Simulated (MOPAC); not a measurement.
# C2H5BrMg (SMILES C[CH2][Mg][Br]) at AM1

What is the vertical ionisation energy of C2H5BrMg at AM1? 

Program for the calculation: MOPAC 23.2.5.

8 further runs of the same task are left out: 8 set aside as unsound or not needed.

## 1. The system as given

C2H5BrMg: 9 atoms, total charge 0, spin state singlet. SMILES: `C[CH2][Mg][Br]`. Geometry: optimised at AM1.

Bond lengths: C1–C2 1.494 Å, C2–Mg3 2.126 Å, Mg3–Br4 2.335 Å, C1–H5 1.120 Å, C1–H6 1.121 Å, C1–H7 1.120 Å, C2–H8 1.113 Å, C2–H9 1.113 Å. Some angles: C1–C2–Mg3 105.9°, C2–Mg3–Br4 178.5°, C1–C2–H8 111.6°, C1–C2–H9 111.6°, Mg3–C2–H8 109.4°, Mg3–C2–H9 109.4°, C2–C1–H5 111.5°, C2–C1–H6 110.8°, C2–C1–H7 111.5°, H8–C2–H9 108.8°.

## 2. Vibrational wavenumbers at AM1

Input file run.mop:

```
FORCE THERMO(298,398,100) AM1 AUX(PRECISION=9) THREADS=1
job C2H5BrMg

C     -0.480837 +1     0.911240 +1     0.372349 +1
C      0.393600 +1    -0.276505 +1     0.607844 +1
Mg     0.484091 +1    -1.311710 +1    -1.246505 +1
Br     0.547144 +1    -2.405959 +1    -3.308633 +1
H     -1.512133 +1     0.606551 +1     0.058631 +1
H     -0.583874 +1     1.521123 +1     1.307210 +1
H     -0.057686 +1     1.582986 +1    -0.417948 +1
H      1.420875 +1     0.024572 +1     0.913864 +1
H     -0.029636 +1    -0.949541 +1     1.387246 +1
```

Launch:

```
mopac run.mop
```

run.out:

```text
MOPAC v23.2.5
AM1 CALCULATION RESULTS
[...]
           Empirical Formula: C2 H5 Mg Br  =     9 atoms
      MOLECULAR POINT GROUP   :   Cs
[...]
 DIPOLE           X         Y         Z       TOTAL
 POINT-CHG.    -0.258    -1.516    -0.001     1.538
 HYBRID        -0.221    -0.454    -0.000     0.505
 SUM           -0.479    -1.970    -0.001     2.028
          GRADIENT NORM =   0.01857
[...]
          ZERO POINT ENERGY      40.793 KCAL/MOL
[...]
 FREQUENCY            53.80         C 1 -- C 2         +22.9% (999.0%)      0.0%
[...]
 FREQUENCY            78.36         C 1 -- H 5         +21.9% (494.8%)      1.5%
[...]
 FREQUENCY          3027.84         C 1 -- H 5         +40.0% ( 65.7%)     97.6%
[...]
 FREQUENCY          3060.31         C 2 -- H 9         +40.5% ( 65.6%)     97.4%
[...]
 FREQUENCY          3113.75         C 2 -- H 8         +40.4% ( 62.4%)     97.4%
[...]
 FREQUENCY          3132.92         C 1 -- H 5         +28.5% ( 51.6%)     96.6%
[...]
   TEMP. (K)   PARTITION FUNCTION   H.O.F.    ENTHALPY  HEAT CAPACITY ENTROPY
                                   KCAL/MOL   CAL/MOLE    CAL/K/MOL  CAL/K/MOL
 298.00  VIB.     0.7466D+02                  2340.4473    13.2064    16.4245
         ROT.     0.1961D+06                   888.2803     2.9808    27.1979
         INT.     0.1464D+08                  3228.7276    16.1872    43.6224
         TRA.     0.1487D+28                  1480.4672     4.9680    40.5719
         TOT.                      -37.148    4709.1948    21.1552    84.1943
 298.00  VIB.     0.7466D+02                  2340.4473    13.2064    16.4245
         ROT.     0.1961D+06                   888.2803     2.9808    27.1979
[...]
           FORCE CONSTANT IN CARTESIAN COORDINATES (Millidynes/A)
    ATOM   CHEMICAL       X               Y               Z
   NUMBER   SYMBOL  FORCE CONSTANT  FORCE CONSTANT  FORCE CONSTANT
      1       C        8.837885        7.598433        7.957667
      2       C        8.084303        5.282547        7.393792
      3      Mg        0.486481        4.027829        0.211999
      4      Br        0.149596        1.938492        0.022423
      5       H        1.398724        1.600132        3.662078
      6       H        1.337666        4.641875        0.652357
      7       H        1.398233        1.598968        3.663733
      8       H        1.386729        1.392706        3.727654
      9       H        1.386226        1.391530        3.729333
[...]
 * JOB ENDED NORMALLY *
[...]
```

Run time: 0.12 s. Hardware: 1 thread of Arm Neoverse N1, shared host.

## 3. The doublet cation: the energy at AM1

Input file job.mop:

```
AM1 DISP UHF CHARGE=1 1SCF THREADS=1 AUX(PRECISION=6)
C2H5BrMg, AM1

C     -0.480837 1     0.911240 1     0.372349 1
C      0.393600 1    -0.276505 1     0.607844 1
Mg     0.484091 1    -1.311710 1    -1.246505 1
Br     0.547144 1    -2.405959 1    -3.308633 1
H     -1.512133 1     0.606551 1     0.058631 1
H     -0.583874 1     1.521123 1     1.307210 1
H     -0.057686 1     1.582986 1    -0.417948 1
H      1.420875 1     0.024572 1     0.913864 1
H     -0.029636 1    -0.949541 1     1.387246 1
```

Launch:

```
mopac job.mop
```

job.out:

```text
MOPAC v23.2.5
AM1 CALCULATION RESULTS
[...]
           Empirical Formula: C2 H5 Mg Br  =     9 atoms
      MOLECULAR POINT GROUP   :   Cs
[...]
     SCF FIELD WAS ACHIEVED
[...]
                              SUM =        164.62852 KCAL/MOL = FINAL HEAT OF FORMATION
          TOTAL ENERGY            =       -695.23939 EV
          ELECTRONIC ENERGY       =      -1652.64758 EV
          CORE-CORE REPULSION     =        957.40819 EV
          COSMO AREA              =        132.77 SQUARE ANGSTROMS
          COSMO VOLUME            =        116.30 CUBIC ANGSTROMS
          IONIZATION POTENTIAL    =         14.672538 EV
          ALPHA SOMO LUMO (EV)    =        -14.673 -5.982
          BETA  SOMO LUMO (EV)    =        -14.679 -8.238
          NO. OF ALPHA ELECTRONS  =         11
          NO. OF BETA  ELECTRONS  =         10
          MOLECULAR WEIGHT        =        133.2705         POINT GROUP:  Cs
[...]
                             CARTESIAN COORDINATES
   1    C       -0.480837000     0.911240000     0.372349000
   2    C        0.393600000    -0.276505000     0.607844000
   3   Mg        0.484091000    -1.311710000    -1.246505000
   4   Br        0.547144000    -2.405959000    -3.308633000
   5    H       -1.512133000     0.606551000     0.058631000
   6    H       -0.583874000     1.521123000     1.307210000
   7    H       -0.057686000     1.582986000    -0.417948000
   8    H        1.420875000     0.024572000     0.913864000
   9    H       -0.029636000    -0.949541000     1.387246000
           Empirical Formula: C2 H5 Mg Br  =     9 atoms
      MOLECULAR POINT GROUP   :   Cs
[...]
              NET ATOMIC CHARGES AND DIPOLE CONTRIBUTIONS
  ATOM NO.   TYPE          CHARGE      No. of ELECS.   s-Pop       p-Pop
    1          C          -0.256169        4.2562     1.22765     3.02851
    2          C          -0.256663        4.2567     1.28346     2.97320
    3         Mg           0.864961        1.1350     0.50334     0.63170
    4         Br          -0.172157        7.1722     1.94655     5.22561
    5          H           0.132595        0.8674     0.86741
    6          H           0.203835        0.7962     0.79616
    7          H           0.132630        0.8674     0.86737
    8          H           0.175478        0.8245     0.82452
    9          H           0.175489        0.8245     0.82451
 DIPOLE           X         Y         Z       TOTAL
 POINT-CHG.    -0.668     5.566     9.418    10.960
 HYBRID        -0.004     1.113     2.281     2.538
 SUM           -0.672     6.678    11.699    13.488
[...]
                    (S**2)  =    0.755523
[...]
 * JOB ENDED NORMALLY *
[...]
```

Wall time 0.04 s (1 thread of Arm Neoverse N1, shared host).

## 4. What came out

At AM1:

```
                                          quantity           value
                     run 2, AM1: heat of formation  -37.1 kcal/mol
            run 2, AM1: lowest harmonic wavenumber         54 cm⁻¹
           run 2, AM1: highest harmonic wavenumber       3133 cm⁻¹
                     run 2, AM1: zero-point energy    170.7 kJ/mol
                      doublet cation: total energy    -25.54958 Eh
        doublet cation: HOMO energy (over α and β)       -14.67 eV
        doublet cation: LUMO energy (over α and β)        -8.24 eV
                 doublet cation: heat of formation  164.6 kcal/mol
                              doublet cation: ⟨S²⟩           0.756
vertical ionisation energy (to the doublet cation)        8.750 eV
```

In words: Removing an electron at fixed nuclei costs 8.75 eV (844 kJ/mol). All 21 modes (run 2, AM1) are real, so the shape is a minimum at this level.
